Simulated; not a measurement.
# C₆H₁₅N+ (doublet): energies up the ladder

The task, for C₆H₁₅N+ (doublet): energies up the ladder. Charge +1. Spin multiplicity 2.

Program: an electronic-structure code. Level of theory: the levels named in each step. These are calculated values, not measurements.

### 1 The system as given

Bond lengths (14 of 21 bonds, heavy atoms first): C1–C2 1.527 Å, C2–N3 1.454 Å, N3–C4 1.453 Å, C4–C5 1.524 Å, N3–C6 1.450 Å, C6–C7 1.534 Å, C1–H8 1.087 Å, C1–H9 1.087 Å, C1–H10 1.088 Å, C2–H11 1.103 Å, C2–H12 1.093 Å, C4–H13 1.092 Å, C4–H14 1.105 Å, C5–H15 1.087 Å. Angles (14 of 39 angles, heavy atoms first): C1–C2–N3 111.4°, C2–N3–C4 112.2°, C2–N3–C6 113.7°, C4–N3–C6 115.0°, N3–C4–C5 112.7°, N3–C6–C7 116.4°, C1–C2–H11 109.4°, C1–C2–H12 108.2°, N3–C2–H11 111.9°, N3–C2–H12 108.1°, C2–C1–H8 111.5°, C2–C1–H9 109.6°, C2–C1–H10 109.9°, N3–C4–H13 106.7°.

Structure file:

```xyz
22

C    -0.6598   -2.3539    0.9195
C    -1.0264   -0.9021    0.6176
N     0.1487   -0.1202    0.2677
C     0.5225   -0.2862   -1.1267
C     1.9210    0.2404   -1.4286
C     0.0913    1.2541    0.7272
C    -0.9741    2.1473    0.0779
H    -0.3118   -2.8698    0.0285
H     0.1298   -2.3834    1.6654
H    -1.5290   -2.8826    1.3038
H    -1.7913   -0.8751   -0.1771
H    -1.4666   -0.4674    1.5182
H     0.5103   -1.3594   -1.3298
H    -0.2049    0.1855   -1.8115
H     2.6243   -0.1328   -0.6891
H     1.9489    1.3268   -1.4230
H     2.2345   -0.1002   -2.4126
H     1.0761    1.6988    0.5719
H    -0.0825    1.2223    1.8071
H    -0.9662    3.1261    0.5510
H    -0.7787    2.2799   -0.9834
H    -1.9645    1.7140    0.1977
```

### 2 A rough first relaxation, PBE-D4/def2-SVP

input.yaml reads:

```yaml
crystal:
  periodic: [false, false, false]
  atoms:
    - { symbol: C, position_ang: [-0.65982, -2.35387, 0.91953] }
    - { symbol: C, position_ang: [-1.02636, -0.9021, 0.61762] }
    - { symbol: "N", position_ang: [0.14872, -0.12025, 0.26775] }
    - { symbol: C, position_ang: [0.52254, -0.28617, -1.12666] }
    - { symbol: C, position_ang: [1.92099, 0.24039, -1.4286] }
    - { symbol: C, position_ang: [0.09131, 1.25413, 0.72718] }
    - { symbol: C, position_ang: [-0.97411, 2.14735, 0.07792] }
    - { symbol: H, position_ang: [-0.31176, -2.86976, 0.02853] }
    - { symbol: H, position_ang: [0.12979, -2.38341, 1.66543] }
    - { symbol: H, position_ang: [-1.52902, -2.8826, 1.30384] }
    - { symbol: H, position_ang: [-1.79132, -0.87507, -0.17705] }
    - { symbol: H, position_ang: [-1.46664, -0.46744, 1.51818] }
    - { symbol: H, position_ang: [0.51029, -1.35936, -1.32976] }
    - { symbol: H, position_ang: [-0.20494, 0.18552, -1.81149] }
    - { symbol: H, position_ang: [2.62426, -0.13284, -0.68905] }
    - { symbol: H, position_ang: [1.94892, 1.32676, -1.42299] }
    - { symbol: H, position_ang: [2.23447, -0.10016, -2.41258] }
    - { symbol: H, position_ang: [1.07609, 1.69883, 0.5719] }
    - { symbol: H, position_ang: [-0.08252, 1.22226, 1.80714] }
    - { symbol: H, position_ang: [-0.96624, 3.12613, 0.551] }
    - { symbol: H, position_ang: [-0.77868, 2.27986, -0.98338] }
    - { symbol: H, position_ang: [-1.96453, 1.71397, 0.19771] }
magnetization:
  spin_polarized: true
  initial_magnetization: 1
total_charge: 1
basis:
  gaussian: { orbitals: def2-SVP }
hamiltonian:
  xc: pbe
  dispersion: d4
relax:
  f_tol: 0.03
  max_steps: 200
```

The run is started by

```bash
$ dft run input.yaml --threads 8 --pin off --max-ram 22528MiB --backend cpu --events-out ev --progress --plain --runs-dir out
```

The log of the run:

```text
Warning: RAYON_NUM_THREADS=8 ignored (pool sized by the plan → 8); use --threads N
The last accepted step is kept in <dir> (removed where the run ends without a failure and the disk answers)
Engine: dft, x86_64-unknown-linux-gnu
Functional definition: PBE
  parameter kappa = 0.804
  parameter beta = 0.06672455060314922
  exchange = pbe_x(kappa = kappa, mu = beta*pi^2/3)
  correlation = pbe_c(beta = beta)
1990 factors; their error is unknown
mean field evaluation 1: about -7908.8101 eV, gradient 6.8e1 eV
mean field evaluation 2: about -7885.5460 eV, gradient 9.2e1 eV
mean field evaluation 4: about -7932.1235 eV, gradient 5.3e0 eV
mean field evaluation 8: about -7932.2445 eV, gradient 1.9e-1 eV
mean field evaluation 16: about -7932.1407 eV, gradient 6.7e-4 eV
mean field -7932.14069772 eV, -291.5007940430 hartree, gradient 9.2e-6 eV, S^2 0.752324; 0 other end points of the search recorded, 0 dependent functions left out
the calculation of the forces begins
reference -7932.14074563 eV, -291.5007958038 hartree; 29, 28 occupied and 144, 145 virtual orbitals, 1990 factors
relax step   1: F+E_penalty+E_count = -7932.57525500 eV  Δ(F+E_penalty+E_count) = +0.000e0 eV  max|allowed force component| = 2.931e0 eV/Å  Δτ_max = 0.0000 Å  (34 SCF iters, accepted)
these checks for a lower state are left out or cut short: starts, cluster_reference, orbital_swaps, neighbouring_geometries, increment
1990 factors; their error is unknown
mean field -7932.67824540 eV, -291.5205485560 hartree, gradient 2.6e-5 eV, S^2 0.752693; 0 other end points of the search recorded, 0 dependent functions left out
the calculation of the forces begins
reference -7932.67829401 eV, -291.5205503424 hartree; 29, 28 occupied and 144, 145 virtual orbitals, 1990 factors
relax step   2: F+E_penalty+E_count = -7933.10450105 eV  Δ(F+E_penalty+E_count) = -5.292e-1 eV  max|allowed force component| = 4.450e-1 eV/Å  Δτ_max = 0.1919 Å  (33 SCF iters, accepted)
these checks for a lower state are left out or cut short: starts, cluster_reference, orbital_swaps, neighbouring_geometries, increment
1990 factors; their error is unknown
mean field evaluation 32: about -7932.7371 eV, gradient 5.1e-4 eV
mean field -7932.73713495 eV, -291.5227127070 hartree, gradient 2.4e-5 eV, S^2 0.752757; 0 other end points of the search recorded, 0 dependent functions left out
the calculation of the forces begins
reference -7932.73718385 eV, -291.5227145040 hartree; 29, 28 occupied and 144, 145 virtual orbitals, 1990 factors
relax step   3: F+E_penalty+E_count = -7933.16138748 eV  Δ(F+E_penalty+E_count) = -5.689e-2 eV  max|allowed force component| = 2.656e-1 eV/Å  Δτ_max = 0.1252 Å  (32 SCF iters, accepted)
these checks for a lower state are left out or cut short: starts, cluster_reference, orbital_swaps, neighbouring_geometries, increment
1990 factors; their error is unknown
mean field -7932.76402192 eV, -291.5237007850 hartree, gradient 8.7e-6 eV, S^2 0.752698; 0 other end points of the search recorded, 0 dependent functions left out
the calculation of the forces begins
reference -7932.76407090 eV, -291.5237025851 hartree; 29, 28 occupied and 144, 145 virtual orbitals, 1990 factors
relax step   4: F+E_penalty+E_count = -7933.18874659 eV  Δ(F+E_penalty+E_count) = -2.736e-2 eV  max|allowed force component| = 1.523e-1 eV/Å  Δτ_max = 0.2000 Å  (33 SCF iters, accepted)
these checks for a lower state are left out or cut short: starts, cluster_reference, orbital_swaps, neighbouring_geometries, increment
1990 factors; their error is unknown
mean field -7932.77332957 eV, -291.5240428350 hartree, gradient 1.0e-5 eV, S^2 0.752679; 0 other end points of the search recorded, 0 dependent functions left out
the calculation of the forces begins
reference -7932.77337860 eV, -291.5240446365 hartree; 29, 28 occupied and 144, 145 virtual orbitals, 1990 factors
relax step   5: F+E_penalty+E_count = -7933.19846235 eV  Δ(F+E_penalty+E_count) = -9.716e-3 eV  max|allowed force component| = 3.222e-1 eV/Å  Δτ_max = 0.1920 Å  (33 SCF iters, accepted)
these checks for a lower state are left out or cut short: starts, cluster_reference, orbital_swaps, neighbouring_geometries, increment
1990 factors; their error is unknown
mean field -7932.78584916 eV, -291.5245029214 hartree, gradient 1.9e-5 eV, S^2 0.752682; 0 other end points of the search recorded, 0 dependent functions left out
the calculation of the forces begins
reference -7932.78589812 eV, -291.5245047203 hartree; 29, 28 occupied and 144, 145 virtual orbitals, 1990 factors
relax step   6: F+E_penalty+E_count = -7933.21133792 eV  Δ(F+E_penalty+E_count) = -1.288e-2 eV  max|allowed force component| = 1.902e-1 eV/Å  Δτ_max = 0.0509 Å  (32 SCF iters, accepted)
these checks for a lower state are left out or cut short: starts, cluster_reference, orbital_swaps, neighbouring_geometries, increment
1990 factors; their error is unknown
mean field -7932.79919509 eV, -291.5249933750 hartree, gradient 2.3e-5 eV, S^2 0.752678; 0 other end points of the search recorded, 0 dependent functions left out
the calculation of the forces begins
reference -7932.79924389 eV, -291.5249951683 hartree; 29, 28 occupied and 144, 145 virtual orbitals, 1990 factors
relax step   7: F+E_penalty+E_count = -7933.22577787 eV  Δ(F+E_penalty+E_count) = -1.444e-2 eV  max|allowed force component| = 3.337e-2 eV/Å  Δτ_max = 0.1449 Å  (32 SCF iters, accepted)
these checks for a lower state are left out or cut short: starts, cluster_reference, orbital_swaps, neighbouring_geometries, increment
1990 factors; their error is unknown
mean field evaluation 64: about -7932.7225 eV, gradient 4.7e0 eV
mean field -7932.80582585 eV, -291.5252370511 hartree, gradient 6.1e-6 eV, S^2 0.752683; 0 other end points of the search recorded, 0 dependent functions left out
the calculation of the forces begins
reference -7932.80587462 eV, -291.5252388434 hartree; 29, 28 occupied and 144, 145 virtual orbitals, 1990 factors
relax step   8: F+E_penalty+E_count = -7933.23252561 eV  Δ(F+E_penalty+E_count) = -6.748e-3 eV  max|allowed force component| = 1.824e-1 eV/Å  Δτ_max = 0.1952 Å  (31 SCF iters, accepted)
these checks for a lower state are left out or cut short: starts, cluster_reference, orbital_swaps, neighbouring_geometries, increment
1990 factors; their error is unknown
mean field -7932.80971545 eV, -291.5253799911 hartree, gradient 1.8e-5 eV, S^2 0.752676; 0 other end points of the search recorded, 0 dependent functions left out
the calculation of the forces begins
reference -7932.80976417 eV, -291.5253817816 hartree; 29, 28 occupied and 144, 145 virtual orbitals, 1990 factors
relax step   9: F+E_penalty+E_count = -7933.23676429 eV  Δ(F+E_penalty+E_count) = -4.239e-3 eV  max|allowed force component| = 6.686e-2 eV/Å  Δτ_max = 0.0356 Å  (31 SCF iters, accepted)
these checks for a lower state are left out or cut short: starts, cluster_reference, orbital_swaps, neighbouring_geometries, increment
1990 factors; their error is unknown
mean field -7932.81257250 eV, -291.5254849858 hartree, gradient 1.4e-5 eV, S^2 0.752675; 0 other end points of the search recorded, 0 dependent functions left out
the calculation of the forces begins
reference -7932.81262119 eV, -291.5254867751 hartree; 29, 28 occupied and 144, 145 virtual orbitals, 1990 factors
relax step  10: F+E_penalty+E_count = -7933.23976574 eV  Δ(F+E_penalty+E_count) = -3.001e-3 eV  max|allowed force component| = 4.250e-2 eV/Å  Δτ_max = 0.0781 Å  (31 SCF iters, accepted)
these checks for a lower state are left out or cut short: starts, cluster_reference, orbital_swaps, neighbouring_geometries, increment
1990 factors; their error is unknown
mean field -7932.81355608 eV, -291.5255211319 hartree, gradient 1.5e-5 eV, S^2 0.752675; 0 other end points of the search recorded, 0 dependent functions left out
the calculation of the forces begins
reference -7932.81360477 eV, -291.5255229213 hartree; 29, 28 occupied and 144, 145 virtual orbitals, 1990 factors
relax step  11: F+E_penalty+E_count = -7933.24100652 eV  Δ(F+E_penalty+E_count) = -1.241e-3 eV  max|allowed force component| = 2.473e-2 eV/Å  Δτ_max = 0.0754 Å  (31 SCF iters, accepted)
1990 factors; their error is unknown
mean field evaluation 96: about -7932.6702 eV, gradient 6.9e0 eV
mean field -7932.81355608 eV, -291.5255211319 hartree, gradient 2.5e-5 eV, S^2 0.752675; 1 other end points of the search recorded, 0 dependent functions left out
the calculation of the forces begins
reference -7932.81360477 eV, -291.5255229213 hartree; 29, 28 occupied and 144, 145 virtual orbitals, 1990 factors
Total energy: -7933.24105521 eV, -291.5412314349 hartree
Atom 0 at    -0.571681    -2.181254     1.266445 Å, force     0.002467     0.011814    -0.007666 eV/Å
Atom 1 at    -1.195606    -1.099147     0.356885 Å, force    -0.014816    -0.024733     0.012569 eV/Å
Atom 2 at    -0.202405    -0.131516    -0.072745 Å, force     0.001209     0.015948     0.002832 eV/Å
Atom 3 at     0.432852    -0.314230    -1.366735 Å, force     0.005532     0.008685    -0.017022 eV/Å
Atom 4 at     1.773842     0.373035    -1.571312 Å, force    -0.009171    -0.006068     0.001022 eV/Å
Atom 5 at     0.061463     1.025590     0.758596 Å, force     0.004022    -0.005227    -0.000885 eV/Å
Atom 6 at    -0.707924     2.271329     0.261538 Å, force    -0.000358     0.000964     0.003584 eV/Å
Atom 7 at     0.213218    -2.751730     0.732010 Å, force    -0.013621     0.007785     0.009740 eV/Å
Atom 8 at    -0.138635    -1.740121     2.185446 Å, force    -0.004975    -0.006660    -0.012492 eV/Å
Atom 9 at    -1.374612    -2.883830     1.563220 Å, force     0.003872     0.001030    -0.003275 eV/Å
Atom 10 at    -1.641097    -1.567074    -0.544708 Å, force     0.004768     0.005400     0.008762 eV/Å
Atom 11 at    -1.992164    -0.554612     0.906665 Å, force     0.012469    -0.006151    -0.008564 eV/Å
Atom 12 at     0.497720    -1.411933    -1.539523 Å, force     0.000713     0.012978     0.002602 eV/Å
Atom 13 at    -0.312396     0.040611    -2.128457 Å, force     0.014711    -0.014139     0.014482 eV/Å
Atom 14 at     2.525948     0.028700    -0.833206 Å, force    -0.007213     0.006012    -0.008559 eV/Å
Atom 15 at     1.703379     1.477274    -1.531285 Å, force     0.003640    -0.014415    -0.000296 eV/Å
Atom 16 at     2.149738     0.106813    -2.577800 Å, force     0.001243     0.002503     0.001460 eV/Å
Atom 17 at     1.151571     1.227919     0.751145 Å, force    -0.003026     0.001751    -0.000082 eV/Å
Atom 18 at    -0.243341     0.775791     1.793891 Å, force     0.000852     0.002049     0.000060 eV/Å
Atom 19 at    -0.485775     3.106931     0.953181 Å, force    -0.000181     0.001801    -0.000539 eV/Å
Atom 20 at    -0.391682     2.568656    -0.756632 Å, force    -0.002311    -0.000624     0.001202 eV/Å
Atom 21 at    -1.800975     2.094968     0.265552 Å, force     0.000174    -0.000702     0.001067 eV/Å
Dipole moment:    -0.092936    -0.059117    -0.037738 e Å
```

Run time: 27 s. Hardware: 8 threads of AMD EPYC 7R43 (Zen 3), shared host; peak memory 0.32 GiB.

The steps of the relaxation:

```csv
step,E - E(step 1) (eV),largest force component (eV/Å)
1,0.0000,2.9306
2,-0.5292,0.4450
3,-0.5861,0.2656
4,-0.6135,0.1523
5,-0.6232,0.3222
6,-0.6361,0.1902
7,-0.6505,0.0334
8,-0.6573,0.1824
9,-0.6615,0.0669
10,-0.6645,0.0425
11,-0.6658,0.0247
```

Step 1 is the start.

Before: Bond lengths (14 of 21 bonds, heavy atoms first): C1–C2 1.527 Å, C2–N3 1.454 Å, N3–C4 1.453 Å, C4–C5 1.524 Å, N3–C6 1.450 Å, C6–C7 1.534 Å, C1–H8 1.087 Å, C1–H9 1.087 Å, C1–H10 1.088 Å, C2–H11 1.103 Å, C2–H12 1.093 Å, C4–H13 1.092 Å, C4–H14 1.105 Å, C5–H15 1.087 Å. Angles (14 of 39 angles, heavy atoms first): C1–C2–N3 111.4°, C2–N3–C4 112.2°, C2–N3–C6 113.7°, C4–N3–C6 115.0°, N3–C4–C5 112.7°, N3–C6–C7 116.4°, C1–C2–H11 109.4°, C1–C2–H12 108.2°, N3–C2–H11 111.9°, N3–C2–H12 108.1°, C2–C1–H8 111.5°, C2–C1–H9 109.6°, C2–C1–H10 109.9°, N3–C4–H13 106.7°.

After: Bond lengths (14 of 21 bonds, heavy atoms first): C1–C2 1.545 Å, C2–N3 1.452 Å, N3–C4 1.453 Å, C4–C5 1.521 Å, N3–C6 1.449 Å, C6–C7 1.546 Å, C1–H8 1.108 Å, C1–H9 1.108 Å, C1–H10 1.107 Å, C2–H11 1.109 Å, C2–H12 1.111 Å, C4–H13 1.113 Å, C4–H14 1.123 Å, C5–H15 1.109 Å. Angles (14 of 39 angles, heavy atoms first): C1–C2–N3 111.4°, C2–N3–C4 118.6°, C2–N3–C6 119.1°, C4–N3–C6 122.1°, N3–C4–C5 116.6°, N3–C6–C7 111.6°, C1–C2–H11 110.2°, C1–C2–H12 110.0°, N3–C2–H11 108.4°, N3–C2–H12 108.1°, C2–C1–H8 111.3°, C2–C1–H9 111.6°, C2–C1–H10 108.0°, N3–C4–H13 106.7°.

### 3 Relaxation, PBE0-D4/def2-TZVP

input.yaml reads:

```yaml
crystal:
  periodic: [false, false, false]
  atoms:
    - { symbol: C, position_ang: [-0.57168071, -2.18125365, 1.26644514] }
    - { symbol: C, position_ang: [-1.19560626, -1.09914675, 0.35688487] }
    - { symbol: "N", position_ang: [-0.20240496, -0.13151609, -0.07274521] }
    - { symbol: C, position_ang: [0.43285186, -0.31422961, -1.36673518] }
    - { symbol: C, position_ang: [1.77384174, 0.37303471, -1.57131179] }
    - { symbol: C, position_ang: [0.0614633, 1.02559011, 0.75859598] }
    - { symbol: C, position_ang: [-0.70792368, 2.27132903, 0.26153751] }
    - { symbol: H, position_ang: [0.21321762, -2.75173022, 0.73200981] }
    - { symbol: H, position_ang: [-0.13863532, -1.74012076, 2.18544581] }
    - { symbol: H, position_ang: [-1.37461226, -2.88382978, 1.56321998] }
    - { symbol: H, position_ang: [-1.64109666, -1.5670743, -0.54470787] }
    - { symbol: H, position_ang: [-1.99216376, -0.55461239, 0.90666504] }
    - { symbol: H, position_ang: [0.49772043, -1.41193262, -1.53952267] }
    - { symbol: H, position_ang: [-0.31239551, 0.0406114, -2.12845748] }
    - { symbol: H, position_ang: [2.52594791, 0.02869965, -0.83320643] }
    - { symbol: H, position_ang: [1.70337943, 1.47727368, -1.53128502] }
    - { symbol: H, position_ang: [2.14973811, 0.10681278, -2.57779962] }
    - { symbol: H, position_ang: [1.15157142, 1.22791894, 0.75114487] }
    - { symbol: H, position_ang: [-0.24334111, 0.77579072, 1.79389091] }
    - { symbol: H, position_ang: [-0.48577489, 3.10693128, 0.95318089] }
    - { symbol: H, position_ang: [-0.39168164, 2.56865634, -0.75663158] }
    - { symbol: H, position_ang: [-1.80097507, 2.09496753, 0.26555203] }
magnetization:
  spin_polarized: true
  initial_magnetization: 1
total_charge: 1
basis:
  gaussian: { orbitals: def2-TZVP }
hamiltonian:
  xc: pbe0
  dispersion: d4
relax:
  f_tol: 0.004
  max_steps: 150
```

The run is started by

```bash
$ dft run input.yaml --threads 8 --pin off --max-ram 22528MiB --backend cpu --events-out ev --progress --plain --runs-dir out
```


```text
Warning: RAYON_NUM_THREADS=8 ignored (pool sized by the plan → 8); use --threads N
[...]
Functional definition: PBE0
[...]
1895 factors; their error is unknown
[...]
mean field -7942.65620561 eV, -291.8872318304 hartree, gradient 1.5e-5 eV, S^2 0.755626; 0 other end points of the search recorded, 0 dependent functions left out
[...]
reference -7942.65624231 eV, -291.8872331791 hartree; 29, 28 occupied and 278, 279 virtual orbitals, 1895 factors
[...]
Atom 17 at     1.136942     1.241384     0.725711 Å, force     0.000514    -0.000568    -0.000159 eV/Å
Atom 18 at    -0.219131     0.780987     1.775965 Å, force    -0.000267     0.000219    -0.000698 eV/Å
Atom 19 at    -0.513191     3.080844     0.921046 Å, force    -0.000130    -0.000228    -0.000129 eV/Å
Atom 20 at    -0.435818     2.523749    -0.755940 Å, force    -0.000059    -0.000174     0.000640 eV/Å
Atom 21 at    -1.799870     2.049493     0.279470 Å, force     0.000162     0.000289    -0.000035 eV/Å
Dipole moment:    -0.096767    -0.056051    -0.027522 e Å
```

Wall time 62 s (8 threads of AMD EPYC 7R43 (Zen 3), shared host); peak memory 1.4 GiB.

Step by step:

| step | E - E(step 1) (eV) | largest force component (eV/Å) |
| --- | --- | --- |
| 1 | 0.0000 | 0.5599 |
| 2 | -0.0847 | 0.1772 |
| 3 | -0.0922 | 0.0203 |
| 4 | -0.0923 | 0.0074 |
| 5 | -0.0924 | 0.0106 |
| 6 | -0.0925 | 0.0092 |
| 7 | -0.0925 | 0.0030 |

Step 1 is the start.

Before: Bond lengths (14 of 21 bonds, heavy atoms first): C1–C2 1.545 Å, C2–N3 1.452 Å, N3–C4 1.453 Å, C4–C5 1.521 Å, N3–C6 1.449 Å, C6–C7 1.546 Å, C1–H8 1.108 Å, C1–H9 1.108 Å, C1–H10 1.107 Å, C2–H11 1.109 Å, C2–H12 1.111 Å, C4–H13 1.113 Å, C4–H14 1.123 Å, C5–H15 1.109 Å. Angles (14 of 39 angles, heavy atoms first): C1–C2–N3 111.4°, C2–N3–C4 118.6°, C2–N3–C6 119.1°, C4–N3–C6 122.1°, N3–C4–C5 116.6°, N3–C6–C7 111.6°, C1–C2–H11 110.2°, C1–C2–H12 110.0°, N3–C2–H11 108.4°, N3–C2–H12 108.1°, C2–C1–H8 111.3°, C2–C1–H9 111.6°, C2–C1–H10 108.0°, N3–C4–H13 106.7°.

After: Bond lengths (14 of 21 bonds, heavy atoms first): C1–C2 1.531 Å, C2–N3 1.443 Å, N3–C4 1.445 Å, C4–C5 1.510 Å, N3–C6 1.439 Å, C6–C7 1.533 Å, C1–H8 1.091 Å, C1–H9 1.090 Å, C1–H10 1.090 Å, C2–H11 1.092 Å, C2–H12 1.092 Å, C4–H13 1.094 Å, C4–H14 1.103 Å, C5–H15 1.091 Å. Angles (14 of 39 angles, heavy atoms first): C1–C2–N3 110.5°, C2–N3–C4 118.4°, C2–N3–C6 119.1°, C4–N3–C6 122.3°, N3–C4–C5 115.9°, N3–C6–C7 110.6°, C1–C2–H11 110.5°, C1–C2–H12 110.3°, N3–C2–H11 108.3°, N3–C2–H12 108.1°, C2–C1–H8 111.3°, C2–C1–H9 111.4°, C2–C1–H10 108.1°, N3–C4–H13 106.5°.

(Part 1 of 2 ends here.)
